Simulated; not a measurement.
# SiSnTeSe3: one candidate of a structure search

The task: take a trial cell of SiSnTeSe3 to zero force and stress.

Method: DFT PBE, scalar-relativistic, plane waves, PAW.

### 1 The starting structure

It takes space group P4/mmm (No. 123, tetragonal). Conventional cell: a = 5.062 Å, b = 5.062 Å, c = 6.330 Å, α = 90.00°, β = 90.00°, γ = 90.00°. Si (site symmetry 4/mmm) is surrounded by 2 Se at 3.16 Å and 4 Sn at 3.58 Å. Sn (site symmetry 4/mmm) is surrounded by 2 Te at 3.16 Å and 4 Si at 3.58 Å. Around Te (site symmetry 4/mmm) lie 4 Se at 2.53 Å and 2 Sn at 3.16 Å. Se (site symmetry mmm) has 2 Te at 2.53 Å and 2 Se at 2.53 Å as nearest neighbours. Se (site symmetry 4/mmm) has 4 Se at 2.53 Å as nearest neighbours.

As a file:

```xyz
6
Lattice="5.0619 0.0000 0.0000 0.0000 5.0619 0.0000 0.0000 0.0000 6.3297" Properties=species:S:1:pos:R:3 pbc="T T T"
Si    2.5310    2.5310    0.0000
Sn    0.0000    0.0000    0.0000
Te    0.0000    0.0000    3.1649
Se    2.5310    0.0000    3.1649
Se    0.0000    2.5310    3.1649
Se    2.5310    2.5310    3.1649
```

The cell is invented: random cell by space group and Wyckoff sites (P4/mmm, No. 123). The dimensions are guesses.

### 2 The guess as it stands, on a coarse mesh

Contents of input.yaml:

```yaml
crystal:
  lattice:
    - [5.06191202, 0.0, 0.0]
    - [0.0, 5.06191202, 0.0]
    - [0.0, 0.0, 6.32974694]
  atoms:
    - { symbol: Si, position: [0.5, 0.5, 0.0] }
    - { symbol: Sn, position: [0.0, 0.0, 0.0] }
    - { symbol: Te, position: [0.0, 0.0, 0.5] }
    - { symbol: Se, position: [0.5, 0.0, 0.5] }
    - { symbol: Se, position: [0.0, 0.5, 0.5] }
    - { symbol: Se, position: [0.5, 0.5, 0.5] }
basis:
  ecutwfc: 420
kpoints:
  mp_grid: { grid: [4, 4, 4] }
hamiltonian:
  xc: pbe
scf:
  occupations: { method: gaussian, width: 0.1 }
  lower_state_search: "off"
output:
  forces: true
  stress: true
  eigenvalues: true
```

The run is started by

```
$ dft run input.yaml --threads 1 --pin off --max-ram 2560MiB --backend cpu --events-out ev --progress --plain --runs-dir out
```

Log, cut to the lines that bear on the results:

```text
[...]
SCF converged after 9 iterations
Free energy (F): -30042.309029 eV
[...]
E sigma→0 (E₀):  -30042.294590 eV
Entropy (-TS):   -0.028877 eV (-4.813 meV/atom)
Fermi energy:    8.290012 eV
[...]
--- Forces (eV/Å), atoms counted from 1 ---
  atom   1  Si    -0.00000000    -0.00000000     0.00000000
  atom   2  Sn    -0.00000000     0.00000000     0.00000000
  atom   3  Te     0.00000000     0.00000000     0.00000000
  atom   4  Se     0.00000000    -0.00000000     0.00000000
  atom   5  Se     0.00000000     0.00000000     0.00000000
  atom   6  Se     0.00000000    -0.00000000     0.00000000
[...]
--- Stress (GPa, compression-positive) ---
       15.638964       0.000000       0.000000
        0.000000      15.638964      -0.000000
        0.000000      -0.000000      -1.958484
  P = ⅓ Tr σ = 9.7731 GPa (97.731 kbar)
--- Band table (eV; the first three rows and the last of 18) ---
[...]
```

It took 13 s on 1 thread of Arm Neoverse V1, shared host; peak memory 0.48 GiB.

The probe gives pressure 9.8 GPa, largest force 0.00 eV/Å, gap on this mesh none (metal). A guess like this is first relaxed loosely on the coarse mesh.

(Part 1 of 3 ends here.)
